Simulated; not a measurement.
# Gd2Ti2O7 (Fd-3m): magnetic orders compared

Computed with an electronic-structure code (DFT PBE+U (U_eff = 6 eV on Gd 4f), scalar-relativistic, plane waves, PAW, unless a step's input says otherwise).

**1. The starting structure**

The structure is cubic, space group Fd-3m (No. 227). Conventional cell: a = 10.256 Å, b = 10.256 Å, c = 10.256 Å, α = 90.00°, β = 90.00°, γ = 90.00°. Gd (site symmetry -3m) is surrounded by 8 O at 2.22 to 2.53 Å. Ti (site symmetry -3m) has 6 O at 1.98 Å as nearest neighbours. Around O (site symmetry -43m) lie 4 Gd at 2.22 Å. Around O (site symmetry 2mm) lie 2 Ti at 1.98 Å and 2 Gd at 2.53 Å.

As a file:

```cif
data_structure
_symmetry_space_group_name_H-M 'P 1'
_symmetry_Int_Tables_number 1
_cell_length_a 7.2519
_cell_length_b 7.2519
_cell_length_c 7.2519
_cell_angle_alpha 60.000
_cell_angle_beta 60.000
_cell_angle_gamma 60.000
_cell_volume 269.67
loop_
_atom_site_label
_atom_site_type_symbol
_atom_site_fract_x
_atom_site_fract_y
_atom_site_fract_z
_atom_site_occupancy
Gd1 Gd 0.12500 0.12500 0.62500 1
Gd2 Gd 0.12500 0.62500 0.12500 1
Gd3 Gd 0.62500 0.12500 0.12500 1
Gd4 Gd 0.12500 0.12500 0.12500 1
Ti1 Ti 0.62500 0.62500 0.12500 1
Ti2 Ti 0.62500 0.12500 0.62500 1
Ti3 Ti 0.12500 0.62500 0.62500 1
Ti4 Ti 0.62500 0.62500 0.62500 1
O1 O 0.25000 0.25000 0.25000 1
O2 O 0.00000 0.00000 0.00000 1
O3 O 0.54765 0.95235 0.54765 1
O4 O 0.29765 0.70235 0.29765 1
O5 O 0.54765 0.54765 0.95235 1
O6 O 0.95235 0.54765 0.54765 1
O7 O 0.54765 0.95235 0.95235 1
O8 O 0.95235 0.95235 0.54765 1
O9 O 0.95235 0.54765 0.95235 1
O10 O 0.70235 0.29765 0.29765 1
O11 O 0.29765 0.70235 0.70235 1
O12 O 0.70235 0.29765 0.70235 1
O13 O 0.29765 0.29765 0.70235 1
O14 O 0.70235 0.70235 0.29765 1
```

This cell comes from an earlier session at PBE+U (U_eff = 6 eV on Gd 4f): 12.258 Å³/atom at 0.01 GPa, on a 4×4×4 mesh.

**2. Coarse mesh, to find the state of the open shells**

File input.yaml:

```yaml
crystal:
  lattice:
    - [0.0, 5.1278679385, 5.1278679385]
    - [5.1278679385, 0.0, 5.1278679385]
    - [5.1278679385, 5.1278679385, 0.0]
  atoms:
    - { symbol: Gd, position: [0.125, 0.125, 0.625], spin: 7.0 }
    - { symbol: Gd, position: [0.125, 0.625, 0.125], spin: 7.0 }
    - { symbol: Gd, position: [0.625, 0.125, 0.125], spin: 7.0 }
    - { symbol: Gd, position: [0.125, 0.125, 0.125], spin: -7.0 }
    - { symbol: Ti, position: [0.625, 0.625, 0.125] }
    - { symbol: Ti, position: [0.625, 0.125, 0.625] }
    - { symbol: Ti, position: [0.125, 0.625, 0.625] }
    - { symbol: Ti, position: [0.625, 0.625, 0.625] }
    - { symbol: O, position: [0.25, 0.25, 0.25] }
    - { symbol: O, position: [0.0, 0.0, 0.0] }
    - { symbol: O, position: [0.5476474199, 0.9523525801, 0.5476474199] }
    - { symbol: O, position: [0.2976474199, 0.7023525801, 0.2976474199] }
    - { symbol: O, position: [0.5476474199, 0.5476474199, 0.9523525801] }
    - { symbol: O, position: [0.9523525801, 0.5476474199, 0.5476474199] }
    - { symbol: O, position: [0.5476474199, 0.9523525801, 0.9523525801] }
    - { symbol: O, position: [0.9523525801, 0.9523525801, 0.5476474199] }
    - { symbol: O, position: [0.9523525801, 0.5476474199, 0.9523525801] }
    - { symbol: O, position: [0.7023525801, 0.2976474199, 0.2976474199] }
    - { symbol: O, position: [0.2976474199, 0.7023525801, 0.7023525801] }
    - { symbol: O, position: [0.7023525801, 0.2976474199, 0.7023525801] }
    - { symbol: O, position: [0.2976474199, 0.2976474199, 0.7023525801] }
    - { symbol: O, position: [0.7023525801, 0.7023525801, 0.2976474199] }
basis:
  ecutwfc: 420
  ecutrho_ratio: 4
kpoints:
  mp_grid: { grid: [3, 3, 3] }
hamiltonian:
  xc: pbe
  hubbard: { sites: [{ species: Gd, l: f, u_eff: 6.0 }] }
scf:
  occupations: { method: gaussian, width: 0.05 }
output:
  forces: true
  stress: true
  eigenvalues: true
  populations: true
  hubbard: { sites: [{ species: Gd, l: f }] }
magnetization:
  spin_polarized: true
```

The run is started by

```
dft run input.yaml --threads 8 --pin off --max-ram 22528MiB --backend cpu --events-out ev --progress --plain --runs-dir out
```

Q: Estimate wall time and peak memory on 8 threads of Arm Neoverse V1, shared host.

About 26 s, with a peak of 1.9 GiB.
